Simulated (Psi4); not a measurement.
# U-r2SCAN/def2-QZVPP (density fitting, sweep point 6) run of BHBr (SMILES [BH]Br)

Aim: the vertical doublet–quartet gap of BHBr at U-r2SCAN/def2-QZVPP (density fitting, sweep point 6), from 2 runs. 

The results are computed with Psi4 1.11.

**1. The molecule**

The species is BHBr (3 atoms), meant as a doublet with charge 0. As SMILES, `[BH]Br`. The shape is that of a PBE0-D4/def2-TZVP optimisation.

Bond lengths: B1–Br2 1.868 Å, B1–H3 1.193 Å. Angles: Br2–B1–H3 123.6°.

**2. The energy at U-r2SCAN/def2-QZVPP (density fitting, sweep point 6)**

Contents of calc.in:

```
memory 1600 MB

molecule molecule1 {
  0 2
  B     -0.17857912    -0.98832676    -0.21864131
  Br     2.23176655     1.06429375     1.34132760
  H     -2.07378545    -0.19842124    -1.14763068
  units au
  symmetry c1
}

set {
  basis                def2-QZVPP
  reference            uks
  puream               true
  scf_type             df
  dft_radial_points    99
  dft_spherical_points 590
  maxiter              150
}

energy("r2scan")
```

Launch:

```
psi4 calc.in calc.out -n 1
```

calc.out:

```text
[...]
  Running in c1 symmetry.
[...]
  Nuclear repulsion =   58.623728489698934
[...]
  Multiplicity = 2
[...]
  Nalpha       = 21
  Nbeta        = 20
[...]
    Number of basis functions: 176
[...]
   @DF-UKS iter   1: -2599.10261875622473   -1.24238e+00   1.25500e-02 ADIIS/DIIS
[...]
   @DF-UKS iter   9: -2599.57511898431403   -3.04740e-08   4.75314e-07 DIIS
[...]
   @S^2 Observed:                7.545221506E-01
[...]
    Orbital Energies [Eh]
    ---------------------
    Alpha Occupied:
       1A   -482.241995     2A    -62.308273     3A    -56.089054
       4A    -56.087947     5A    -56.087218     6A     -8.650816
       7A     -6.712954     8A     -6.452074     9A     -6.448258
      10A     -6.445409    11A     -2.551706    12A     -2.550652
      13A     -2.548699    14A     -2.545678    15A     -2.545457
      16A     -0.775063    17A     -0.479193    18A     -0.375599
      19A     -0.320046    20A     -0.315114    21A     -0.194681
    Alpha Virtual:
      22A     -0.109675    23A      0.030833    24A      0.075013
      25A      0.091149    26A      0.105397    27A      0.111115
[...]
  @DF-UKS Final Energy: -2599.57511898431403
   => Energetics <=
    Nuclear Repulsion Energy =             58.6237284896989337
    One-Electron Energy =               -3732.0813577847275155
    Two-Electron Energy =                1169.5772512792705129
    DFT Exchange-Correlation Energy =     -95.6947409685558341
    Empirical Dispersion Energy =           0.0000000000000000
    VV10 Nonlocal Energy =                  0.0000000000000000
    Total Energy =                      -2599.5751189843140310
[...]
 Multipole Moments:
 ------------------------------------------------------------------------------------
     Multipole            Electronic (a.u.)      Nuclear  (a.u.)        Total (a.u.)
 ------------------------------------------------------------------------------------
 L = 1.  Multiply by 2.5417464519 to convert [e a0] to [Debye]
 Dipole X            :          2.7315005           -2.8160972           -0.0845967
 Dipole Y            :          0.9279434           -0.7678435            0.1600999
 Dipole Z            :          0.0000000            0.0000000            0.0000000
 Magnitude           :                                                    0.1810762
[...]
```

Wall time 25 s (1 thread of Intel Xeon 6975P-C (Granite Rapids), shared host); peak memory 1.2 GiB.

**3. The quartet at the same level**

Contents of bbrh.inp:

```
memory 1600 MB

molecule geom {
  0 4
  B     -0.17857912    -0.98832676    -0.21864131
  Br     2.23176655     1.06429375     1.34132760
  H     -2.07378545    -0.19842124    -1.14763068
  units au
  symmetry c1
}

set {
  reference            uks
  puream               true
  scf_type             df
  dft_radial_points    99
  dft_spherical_points 590
  maxiter              150
}

energy("r2scan/def2-QZVPP")
```

Launch:

```
psi4 -n 1 bbrh.inp bbrh.out
```

bbrh.out:

```text
[...]
  Running in c1 symmetry.
[...]
  Nuclear repulsion =   58.623728489698934
[...]
  Multiplicity = 4
[...]
  Nalpha       = 22
  Nbeta        = 19
[...]
    Number of basis functions: 176
[...]
   @DF-UKS iter   1: -2598.88848074629004   -1.02824e+00   1.21788e-02 DIIS/ADIIS
[...]
   @DF-UKS iter  12: -2599.39620376607991   -2.53373e-07   6.95608e-07 DIIS
[...]
   @S^2 Observed:                3.756702996E+00
[...]
    Orbital Energies [Eh]
    ---------------------
    Alpha Occupied:
       1A   -482.312595     2A    -62.376392     3A    -56.160776
       4A    -56.155943     5A    -56.154591     6A     -8.719095
       7A     -6.647926     8A     -6.526872     9A     -6.514794
      10A     -6.509695    11A     -2.625011    12A     -2.622984
      13A     -2.618991    14A     -2.609828    15A     -2.609656
      16A     -0.835907    17A     -0.501343    18A     -0.401519
      19A     -0.384331    20A     -0.360201    21A     -0.184307
      22A     -0.134110
    Alpha Virtual:
      23A      0.010983    24A      0.058650    25A      0.081427
[...]
  @DF-UKS Final Energy: -2599.39620376607991
   => Energetics <=
    Nuclear Repulsion Energy =             58.6237284896989337
    One-Electron Energy =               -3729.9255702392838430
    Two-Electron Energy =                1167.5904550414702499
    DFT Exchange-Correlation Energy =     -95.6848170579649633
    Empirical Dispersion Energy =           0.0000000000000000
    VV10 Nonlocal Energy =                  0.0000000000000000
    Total Energy =                      -2599.3962037660799069
[...]
 Multipole Moments:
 ------------------------------------------------------------------------------------
     Multipole            Electronic (a.u.)      Nuclear  (a.u.)        Total (a.u.)
 ------------------------------------------------------------------------------------
 L = 1.  Multiply by 2.5417464519 to convert [e a0] to [Debye]
 Dipole X            :          3.4730996           -2.8160972            0.6570024
 Dipole Y            :          1.4688468           -0.7678435            0.7010034
 Dipole Z            :         -0.0000000            0.0000000           -0.0000000
 Magnitude           :                                                    0.9607590
[...]
```

Wall time 33 s (1 thread of Intel Xeon 6975P-C (Granite Rapids), shared host); peak memory 1.2 GiB.

**4. Summary of results**

Level: U-r2SCAN/def2-QZVPP (density fitting, sweep point 6).

```
                                        quantity           value
                           doublet: total energy  -2599.57512 Eh
                          doublet: dipole moment          0.46 D
     doublet: HOMO energy (highest over α and β)        -5.30 eV
      doublet: LUMO energy (lowest over α and β)        -2.98 eV
                                   doublet: ⟨S²⟩           0.755
                           quartet: total energy  -2599.39620 Eh
                          quartet: dipole moment          2.44 D
     quartet: HOMO energy (highest over α and β)        -3.65 eV
                                   quartet: ⟨S²⟩           3.757
vertical energy of the quartet above the doublet        4.869 eV
```

In words: At this shape the quartet lies 4.87 eV (470 kJ/mol) above the doublet.
